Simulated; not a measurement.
**Si62B2 defect cell: levels of theory**

Aim: for Si62B2 defect cell, compare levels of theory.

Method: DFT LDA, scalar-relativistic, plane waves, PAW, and further levels as typed in the inputs.

### 1 Starting point

It takes space group P1 (No. 1, triclinic). Conventional cell: a = 10.804 Å, b = 10.804 Å, c = 10.804 Å, α = 90.00°, β = 90.00°, γ = 90.00°. B (site symmetry 1) is surrounded by 4 Si at 2.32 to 2.35 Å. B (site symmetry 1) is surrounded by 4 Si at 2.34 to 2.35 Å. Si (site symmetry 1) has 4 Si at 2.33 to 2.35 Å as nearest neighbours. Around Si (site symmetry 1) lie 4 Si at 2.32 to 2.35 Å. Around Si (site symmetry 1) lie 4 Si at 2.34 to 2.36 Å. Si (site symmetry 1) is surrounded by 4 Si at 2.32 to 2.36 Å. Around Si (site symmetry 1) lie 4 Si at 2.33 to 2.34 Å. Only part of the 64 independent sites is listed.

Coordinates:

```cif
data_structure
_symmetry_space_group_name_H-M 'P1'
_symmetry_Int_Tables_number 1
_cell_length_a 10.8040
_cell_length_b 10.8040
_cell_length_c 10.8040
_cell_angle_alpha 90.000
_cell_angle_beta 90.000
_cell_angle_gamma 90.000
_cell_volume 1261.11
loop_
_atom_site_label
_atom_site_type_symbol
_atom_site_symmetry_multiplicity
_atom_site_Wyckoff_symbol
_atom_site_fract_x
_atom_site_fract_y
_atom_site_fract_z
_atom_site_occupancy
B1 B 1 a 0.00041 0.74969 0.25225 1
B2 B 1 a 0.99977 0.00010 0.50146 1
Si1 Si 1 a 0.99916 0.99945 0.00017 1
Si2 Si 1 a 0.99969 0.24890 0.24981 1
Si3 Si 1 a 0.24967 0.00056 0.24846 1
Si4 Si 1 a 0.24935 0.25107 0.00172 1
Si5 Si 1 a 0.12360 0.12560 0.12409 1
Si6 Si 1 a 0.12421 0.37419 0.37461 1
Si7 Si 1 a 0.37592 0.12566 0.37505 1
Si8 Si 1 a 0.37466 0.37500 0.12490 1
Si9 Si 1 a 0.00073 0.24942 0.74999 1
Si10 Si 1 a 0.24991 0.99995 0.75023 1
Si11 Si 1 a 0.25018 0.25124 0.49992 1
Si12 Si 1 a 0.12645 0.12472 0.62456 1
Si13 Si 1 a 0.12509 0.37533 0.87525 1
Si14 Si 1 a 0.37620 0.12605 0.87546 1
Si15 Si 1 a 0.37469 0.37491 0.62631 1
Si16 Si 1 a 0.00020 0.49879 0.99936 1
Si17 Si 1 a 0.24947 0.50107 0.24990 1
Si18 Si 1 a 0.25209 0.75061 0.00012 1
Si19 Si 1 a 0.12460 0.62590 0.12478 1
Si20 Si 1 a 0.12424 0.87553 0.37501 1
Si21 Si 1 a 0.37610 0.62493 0.37235 1
Si22 Si 1 a 0.37573 0.87326 0.12642 1
Si23 Si 1 a 0.00169 0.49960 0.49892 1
Si24 Si 1 a 0.99871 0.75081 0.74981 1
Si25 Si 1 a 0.24945 0.49977 0.75193 1
Si26 Si 1 a 0.25032 0.75069 0.50072 1
Si27 Si 1 a 0.12594 0.62598 0.62434 1
Si28 Si 1 a 0.12480 0.87430 0.87434 1
Si29 Si 1 a 0.37606 0.62454 0.87493 1
Si30 Si 1 a 0.37436 0.87445 0.62573 1
Si31 Si 1 a 0.49959 0.99955 0.00046 1
Si32 Si 1 a 0.50046 0.25073 0.25016 1
Si33 Si 1 a 0.74838 0.00058 0.25046 1
Si34 Si 1 a 0.75094 0.24922 0.00233 1
Si35 Si 1 a 0.62386 0.12567 0.12504 1
Si36 Si 1 a 0.62455 0.37576 0.37474 1
Si37 Si 1 a 0.87284 0.12392 0.37542 1
Si38 Si 1 a 0.87707 0.37363 0.12498 1
Si39 Si 1 a 0.50134 0.00056 0.49965 1
Si40 Si 1 a 0.49868 0.24835 0.74931 1
Si41 Si 1 a 0.74966 0.99792 0.74843 1
Si42 Si 1 a 0.75028 0.24962 0.49930 1
Si43 Si 1 a 0.62462 0.12425 0.62586 1
Si44 Si 1 a 0.62652 0.37692 0.87566 1
Si45 Si 1 a 0.87569 0.12635 0.87661 1
Si46 Si 1 a 0.87636 0.37612 0.62441 1
Si47 Si 1 a 0.49852 0.50081 0.99991 1
Si48 Si 1 a 0.49995 0.74918 0.24880 1
Si49 Si 1 a 0.75130 0.50043 0.24901 1
Si50 Si 1 a 0.75036 0.75028 0.00048 1
Si51 Si 1 a 0.62707 0.62497 0.12382 1
Si52 Si 1 a 0.62503 0.87440 0.37551 1
Si53 Si 1 a 0.87519 0.62532 0.37448 1
Si54 Si 1 a 0.87538 0.87453 0.12548 1
Si55 Si 1 a 0.49972 0.49896 0.50046 1
Si56 Si 1 a 0.49935 0.75134 0.75041 1
Si57 Si 1 a 0.75043 0.50009 0.74995 1
Si58 Si 1 a 0.74779 0.75113 0.49925 1
Si59 Si 1 a 0.62589 0.62441 0.62487 1
Si60 Si 1 a 0.62479 0.87404 0.87484 1
Si61 Si 1 a 0.87544 0.62462 0.87383 1
Si62 Si 1 a 0.87447 0.87523 0.62606 1
```

### 2 Relaxing cell and atoms: Si62B2 defect cell, no spin

Input file input.yaml:

```yaml
crystal:
  lattice:
    - [10.804, 0.0, 0.0]
    - [0.0, 10.804, 0.0]
    - [0.0, 0.0, 10.804]
  atoms:
    - { symbol: B, position: [0.0004083927, 0.7496937522, 0.2522498808] }
    - { symbol: B, position: [-0.0002333322, 0.000101453, 0.5014647178] }
    - { symbol: Si, position: [-0.0008415702, -0.0005476089, 0.0001736424] }
    - { symbol: Si, position: [-0.0003053221, 0.2488959972, 0.2498103698] }
    - { symbol: Si, position: [0.249667874, 0.0005585631, 0.2484590998] }
    - { symbol: Si, position: [0.2493519261, 0.2510657081, 0.0017191142] }
    - { symbol: Si, position: [0.1236012777, 0.12559686, 0.1240923659] }
    - { symbol: Si, position: [0.1242069112, 0.3741930033, 0.3746089338] }
    - { symbol: Si, position: [0.3759222879, 0.1256594051, 0.3750547429] }
    - { symbol: Si, position: [0.3746637256, 0.3750030441, 0.1249019526] }
    - { symbol: Si, position: [0.0007340368, 0.249415428, 0.7499942661] }
    - { symbol: Si, position: [0.2499064535, -4.84155e-05, 0.7502306717] }
    - { symbol: Si, position: [0.2501829508, 0.2512355133, 0.4999195894] }
    - { symbol: Si, position: [0.1264453279, 0.1247169076, 0.6245578199] }
    - { symbol: Si, position: [0.1250932416, 0.3753289878, 0.8752495487] }
    - { symbol: Si, position: [0.3761958195, 0.1260545566, 0.8754576457] }
    - { symbol: Si, position: [0.3746886928, 0.3749068731, 0.6263082173] }
    - { symbol: Si, position: [0.0002047891, 0.4987867705, -0.0006382499] }
    - { symbol: Si, position: [0.2494654635, 0.5010664613, 0.2499008108] }
    - { symbol: Si, position: [0.2520919167, 0.7506077559, 0.0001155191] }
    - { symbol: Si, position: [0.1245967198, 0.6258998328, 0.1247772018] }
    - { symbol: Si, position: [0.1242372052, 0.8755258541, 0.3750118089] }
    - { symbol: Si, position: [0.3761005745, 0.6249318833, 0.3723531211] }
    - { symbol: Si, position: [0.3757306242, 0.8732619947, 0.1264242467] }
    - { symbol: Si, position: [0.0016858245, 0.499604747, 0.4989219716] }
    - { symbol: Si, position: [-0.0012931081, 0.7508077144, 0.7498129228] }
    - { symbol: Si, position: [0.2494461681, 0.4997746948, 0.7519330939] }
    - { symbol: Si, position: [0.2503211027, 0.7506902323, 0.5007190926] }
    - { symbol: Si, position: [0.1259426334, 0.625982369, 0.6243424043] }
    - { symbol: Si, position: [0.1248008258, 0.8742958531, 0.8743417593] }
    - { symbol: Si, position: [0.3760565603, 0.6245355835, 0.8749267388] }
    - { symbol: Si, position: [0.3743587316, 0.8744507564, 0.6257295797] }
    - { symbol: Si, position: [0.4995877175, -0.0004462423, 0.0004568286] }
    - { symbol: Si, position: [0.5004632426, 0.250733453, 0.2501580567] }
    - { symbol: Si, position: [0.7483767671, 0.0005833918, 0.2504612451] }
    - { symbol: Si, position: [0.750942371, 0.2492165229, 0.002333217] }
    - { symbol: Si, position: [0.6238593242, 0.1256728557, 0.1250425354] }
    - { symbol: Si, position: [0.6245491182, 0.3757553983, 0.374739513] }
    - { symbol: Si, position: [0.8728381879, 0.1239195868, 0.3754236006] }
    - { symbol: Si, position: [0.8770714232, 0.3736289715, 0.1249843157] }
    - { symbol: Si, position: [0.5013427745, 0.0005617089, 0.4996523317] }
    - { symbol: Si, position: [0.4986838906, 0.2483513964, 0.749307751] }
    - { symbol: Si, position: [0.7496590064, -0.0020817458, 0.748432363] }
    - { symbol: Si, position: [0.7502810519, 0.2496214436, 0.4993013415] }
    - { symbol: Si, position: [0.6246228071, 0.1242478482, 0.6258584933] }
    - { symbol: Si, position: [0.6265179138, 0.3769193035, 0.8756569769] }
    - { symbol: Si, position: [0.8756915518, 0.1263542165, 0.8766090789] }
    - { symbol: Si, position: [0.8763561689, 0.3761220691, 0.6244125764] }
    - { symbol: Si, position: [0.4985193461, 0.5008118778, -8.68497e-05] }
    - { symbol: Si, position: [0.4999484718, 0.7491767672, 0.2487958613] }
    - { symbol: Si, position: [0.7512978218, 0.5004304896, 0.2490142238] }
    - { symbol: Si, position: [0.7503613667, 0.7502828584, 0.0004830151] }
    - { symbol: Si, position: [0.6270670778, 0.6249678803, 0.1238156024] }
    - { symbol: Si, position: [0.6250338233, 0.8744017433, 0.3755077451] }
    - { symbol: Si, position: [0.8751948745, 0.6253207162, 0.374475147] }
    - { symbol: Si, position: [0.8753828941, 0.8745277156, 0.1254787665] }
    - { symbol: Si, position: [0.4997213947, 0.4989648219, 0.500461425] }
    - { symbol: Si, position: [0.4993464514, 0.751336432, 0.7504099928] }
    - { symbol: Si, position: [0.7504329001, 0.500093803, 0.7499450648] }
    - { symbol: Si, position: [0.7477909129, 0.7511312204, 0.4992466568] }
    - { symbol: Si, position: [0.6258850998, 0.6244090054, 0.6248675246] }
    - { symbol: Si, position: [0.6247924937, 0.8740387863, 0.874841069] }
    - { symbol: Si, position: [0.875440898, 0.6246166436, 0.8738299858] }
    - { symbol: Si, position: [0.8744694414, 0.8752312267, 0.6260618309] }
scf:
  occupations: { method: gaussian, width: 0.1 }
output:
  forces: true
  stress: false
  eigenvalues: true
hamiltonian:
  xc: lda
relax:
  f_tol: 0.01
  max_steps: 80
  cell: { stress_tol: 0.05, fix: [shape] }
kpoints:
  mp_grid: { grid: [2, 2, 2], shift: [0.5, 0.5, 0.5] }
```

Command:

```
$ dft run input.yaml --threads 8 --pin off --max-ram 20480MiB --backend cpu --events-out ev --progress --plain --runs-dir out
```

The program printed:

```text
Warning: RAYON_NUM_THREADS=8 ignored (pool sized by the plan → 8); use --threads N
Engine: dft, aarch64-unknown-linux-gnu
Pseudopotentials: kind: paw
Pseudopotential: B, paw, valence charge 3, recommended cutoff 420 eV (normal), B.paw
Pseudopotential: Si, paw, valence charge 4, recommended cutoff 420 eV (normal), Si.paw
Functional definition: SPW92
  exchange = slater_x
  correlation = pw_c
Crystal: 64 atoms, lattice volume = 1261.112 Å³
Basis set: ecut = 420 eV, 24573 PW (Γ)
Bands: 191, of which v1, the nominal top of the filled ones, is band 127 counted from 1 (126 counted from 0)
Symmetry: 1 space group operations
Space group: P1 (ITA 1), of the structure as read, at distance tolerance 1.1e-4 Å
k-points: 4 of 8 (time reversal used)
Non-local potential: B, projectors of the file, l = 0: 2, l = 1: 2, l = 2: 1
Non-local potential: Si, projectors of the file, l = 0: 2, l = 1: 2, l = 2: 2
PAW form: soft (Blöchl's): semilocal exchange-correlation on the pseudo side does not see the compensation charge
PAW frozen core: B, regenerated for the run's functional, and the local potential with it (the file was generated under x = pbe(κ = 0.804, μ = 0.2195149727645171), c = pbe(β = 0.06672455060314922))
PAW frozen core: Si, regenerated for the run's functional, and the local potential with it (the file was generated under x = pbe(κ = 0.804, μ = 0.2195149727645171), c = pbe(β = 0.06672455060314922))
PAW one-centre angular grid: B, 110 points (default); XC on 64 Gauss nodes
PAW one-centre angular grid: Si, 110 points (default); XC on 64 Gauss nodes
Initial density: superposition of atomic densities (neutral atoms: chi_scale 0, normalization atom), corrected by the library's trained network
Initial wavefunctions: pseudopotential atomic-orbital guess
Functional: x = slater, c = lda
SCF iter   1: F=—  HF=-38030.978404 eV  |F-HF|=—  |Δ(HF+E_count)|=         —  Δρ=4.65e-3  dr2=2.69e-1  ethr=1.77e-3  ⟨swp⟩=7.0  Hψ=3882  notcnv=0  defer=55
preconditioner: auto → Kerker (q_TF=auto, 2.089 Å⁻¹)  [metal: Δε(μ)=0.019 eV  Ē_g=7.795 eV  σ=0.100 eV  W_gap=0.10  n_scr=178 (ndim 8)  ℏωp=16.7 eV  f_vac=0.000  D(μ)=19.65/eV (n_scr^D=92)]
SCF iter   2: F=—  HF=-38030.943878 eV  |F-HF|=—  |Δ(HF+E_count)|=   3.45e-2  Δρ=2.62e-3  dr2=7.15e-2  ethr=1.06e-4  ⟨swp⟩=2.0  Hψ=893  notcnv=0  defer=77
SCF iter   3: F=—  HF=-38030.932117 eV  |F-HF|=—  |Δ(HF+E_count)|=   1.18e-2  Δρ=4.27e-4  dr2=3.14e-3  ethr=2.82e-5  ⟨swp⟩=2.2  Hψ=622  notcnv=0  defer=77
SCF iter   4: F=—  HF=-38030.931905 eV  |F-HF|=—  |Δ(HF+E_count)|=   2.12e-4  Δρ=1.01e-4  dr2=4.15e-4  ethr=1.24e-6  ⟨swp⟩=2.5  Hψ=782  notcnv=0  defer=77
SCF iter   5: F=—  HF=-38030.931888 eV  |F-HF|=—  |Δ(HF+E_count)|=   1.61e-5  Δρ=2.92e-5  dr2=4.49e-5  ethr=1.63e-7  ⟨swp⟩=2.5  Hψ=949  notcnv=0  defer=77
SCF iter   6: F=—  HF=-38030.930999 eV  |F-HF|=—  |Δ(HF+E_count)|=   8.89e-4  Δρ=8.29e-6  dr2=7.09e-6  ethr=1.77e-8  ⟨swp⟩=2.0  Hψ=881  notcnv=0  defer=77
SCF iter   7: F=—  HF=-38030.930999 eV  |F-HF|=—  |Δ(HF+E_count)|=   8.38e-7  Δρ=4.08e-6  dr2=1.15e-6  ethr=2.79e-9  ⟨swp⟩=2.0  Hψ=837  notcnv=0  defer=77
SCF iter   8: F=—  HF=-38030.930999 eV  |F-HF|=—  |Δ(HF+E_count)|=   9.24e-8  Δρ=1.93e-6  dr2=1.50e-7  ethr=4.53e-10  ⟨swp⟩=2.0  Hψ=928  notcnv=0  defer=77
SCF iter   9: F=-38030.930999 eV  HF=-38030.930999 eV  |F-HF|=2.42e-9  |Δ(HF+E_count)|=   2.27e-8  Δρ=2.55e-7  dr2=3.19e-9  ethr=3.94e-11  ⟨swp⟩=16.5  Hψ=4466  notcnv=0
SCF 1 converged in 9 iterations: F = -38030.930999 eV  dr2 = 3.19e-9
relax step   1: F+E_penalty+E_count = -38030.93099851 eV  Δ(F+E_penalty+E_count) = +0.000e0 eV  max|allowed force component| = 2.184e0 eV/Å  Δτ_max = 0.0000 Å  P = -1.712 GPa  Ω = 1261.112 Å³  fix = [alpha, beta, gamma, b/a, c/a]  reactions: b/a -0.029, c/a +0.001 GPa; alpha +0.218, beta -0.020, gamma -0.011 GPa/rad  (9 SCF iters, dr2 threshold 1.00e-7 eV, accepted)
[... 14 lines left out ...]
[... 121 lines left out ...]
    - { symbol: Si, position: [0.24455723463251539, 0.24473350373422978, 0.501528012213701] }
    - { symbol: Si, position: [0.1091693335263569, 0.10687741444713521, 0.6069040601835457] }
    - { symbol: Si, position: [0.12325188281631953, 0.3750204409379388, 0.8750469638751954] }
    - { symbol: Si, position: [0.37274161899024166, 0.12408616506275981, 0.8726700219937387] }
    - { symbol: Si, position: [0.37274259252943576, 0.3726347331481337, 0.6241267760693504] }
    - { symbol: Si, position: [0.0023195495236752782, 0.5054044110071374, 0.005440234713511505] }
    - { symbol: Si, position: [0.24455040136004808, 0.5053034425779911, 0.24856643510576476] }
    - { symbol: Si, position: [0.2445556591046524, 0.7485390502915162, 0.0053341222239222065] }
    - { symbol: Si, position: [0.10916359513332867, 0.6431631780061138, 0.14318779688804156] }
    - { symbol: Si, position: [0.09691993071944428, 0.8750206468248147, 0.37504735350980317] }
    - { symbol: Si, position: [0.3723579666705182, 0.626520855872005, 0.3759168776264944] }
    - { symbol: Si, position: [0.3723602305566152, 0.875883656047555, 0.12656036278318072] }
    - { symbol: Si, position: [-0.0017469920600610969, 0.5047769617663409, 0.4955163278956317] }
    - { symbol: Si, position: [-0.0017450994850931319, 0.754533294358941, 0.7452817095776315] }
    - { symbol: Si, position: [0.2496755019207318, 0.4999318544746479, 0.7501329215778028] }
    - { symbol: Si, position: [0.2418476489908973, 0.7558968546380966, 0.49416901341411124] }
    - { symbol: Si, position: [0.1254206941261032, 0.6259907770681142, 0.6240575823261462] }
    - { symbol: Si, position: [0.1249536556453501, 0.8750100314185351, 0.875040188224179] }
    - { symbol: Si, position: [0.3727391500655744, 0.6259424535613036, 0.8774217524535499] }
    - { symbol: Si, position: [0.3723593905982264, 0.8741476126462969, 0.6235361381870249] }
    - { symbol: Si, position: [0.5002221134137911, -0.00023817059765499066, -0.0003653993453044777] }
    - { symbol: Si, position: [0.5002227675374169, 0.25043978615967644, 0.2503027824375719] }
    - { symbol: Si, position: [0.7580951166642139, -0.002366541639123749, 0.2524279548669528] }
    - { symbol: Si, position: [0.7508390170332242, 0.2498253656796214, 0.00023695949212357265] }
    - { symbol: Si, position: [0.6283032700966236, 0.12296407990678343, 0.12710168240639105] }
    - { symbol: Si, position: [0.6295798261112938, 0.3750195082345539, 0.37504731367164773] }
    - { symbol: Si, position: [0.8898117256102077, 0.1084444193981849, 0.3889455880970605] }
    - { symbol: Si, position: [0.8760021036271869, 0.37442377012770206, 0.12701465942861337] }
    - { symbol: Si, position: [0.4998352680791089, -0.0001120366962866924, 0.49991684264691455] }
    - { symbol: Si, position: [0.500053002281485, 0.24956157586368158, 0.7496020020994085] }
    - { symbol: Si, position: [0.755541736859919, -0.0024343446757533506, 0.7450708944446383] }
    - { symbol: Si, position: [0.755545532701936, 0.24504304829865914, 0.4975939724203884] }
    - { symbol: Si, position: [0.6266764642657722, 0.12484361873831351, 0.6248685076042234] }
    - { symbol: Si, position: [0.6251059377983779, 0.3750076280794744, 0.8750399644579351] }
    - { symbol: Si, position: [0.8759996822150282, 0.12304722804016414, 0.8756283886795487] }
    - { symbol: Si, position: [0.8760011889528887, 0.3756009954856398, 0.6230780594124613] }
    - { symbol: Si, position: [0.5000479949923502, 0.5004527301568263, 0.00048111321509698273] }
    - { symbol: Si, position: [0.4998368834591148, 0.7501279176615917, 0.25016669304335926] }
    - { symbol: Si, position: [0.7555410913940922, 0.504991277780638, 0.2524928312496359] }
    - { symbol: Si, position: [0.7555450083880647, 0.7524668521875555, 0.005019000167040248] }
    - { symbol: Si, position: [0.6266744301155266, 0.6251762141786499, 0.12519927389506352] }
    - { symbol: Si, position: [0.6269130948413674, 0.875007142136834, 0.3750385389605806] }
    - { symbol: Si, position: [0.8898092270179951, 0.6415794962657951, 0.36114066134538586] }
    - { symbol: Si, position: [0.8898120751954393, 0.8611134069820199, 0.14160898646575226] }
    - { symbol: Si, position: [0.5002207782915192, 0.4995965755432726, 0.49979900712856234] }
    - { symbol: Si, position: [0.5002219067459482, 0.7502741561734745, 0.7504695434822578] }
    - { symbol: Si, position: [0.7508335858195961, 0.5002045990373635, 0.7498546110853658] }
    - { symbol: Si, position: [0.7580978808999067, 0.752398074485729, 0.49766629782795907] }
    - { symbol: Si, position: [0.6283016708214769, 0.6270741027833487, 0.6229916388209392] }
    - { symbol: Si, position: [0.6295797802903148, 0.8750190113897485, 0.8750474397394662] }
    - { symbol: Si, position: [0.8759988166232793, 0.6269758465080332, 0.8744574773607086] }
    - { symbol: Si, position: [0.8898128680787762, 0.8889129607350452, 0.6084827173216604] }
```

Wall time 6.1 min (8 threads of Arm Neoverse N1, shared host); peak memory 4.2 GiB.

Step by step:

```csv
step,energy from step 1 (eV/cell),largest force component (eV/Å),pressure (GPa),volume (Å³)
1,0.0000,2.1835,-1.71,1261.11
2,-2.4586,0.9830,-0.58,1236.65
3,-2.9512,0.4624,-0.37,1230.87
4,-3.0174,0.0413,0.01,1225.32
5,-3.0178,0.0180,0.00,1225.50
6,-3.0179,0.0012,0.00,1225.49
7,-3.0087,0.0013,-0.01,1225.49
```

Step 1 is the start. Step 7 repeats the geometry before it on a plane-wave basis chosen anew for that cell, so its energy need not be comparable with the rows above.

|  | before | after | change |
| --- | --- | --- | --- |
| a (Å) | 10.804 | 10.701 | -1.0 % |
| b (Å) | 10.804 | 10.701 | -1.0 % |
| c (Å) | 10.804 | 10.701 | -1.0 % |
| volume (Å³/atom) | 19.70 | 19.15 | -2.8 % |
| shortest distance (Å) | 2.307 | 2.042 | -11.5 % |
| space group (0.01 Å) | P1 | Cmm2 | changed |

(Continued in part 2 of 4.)
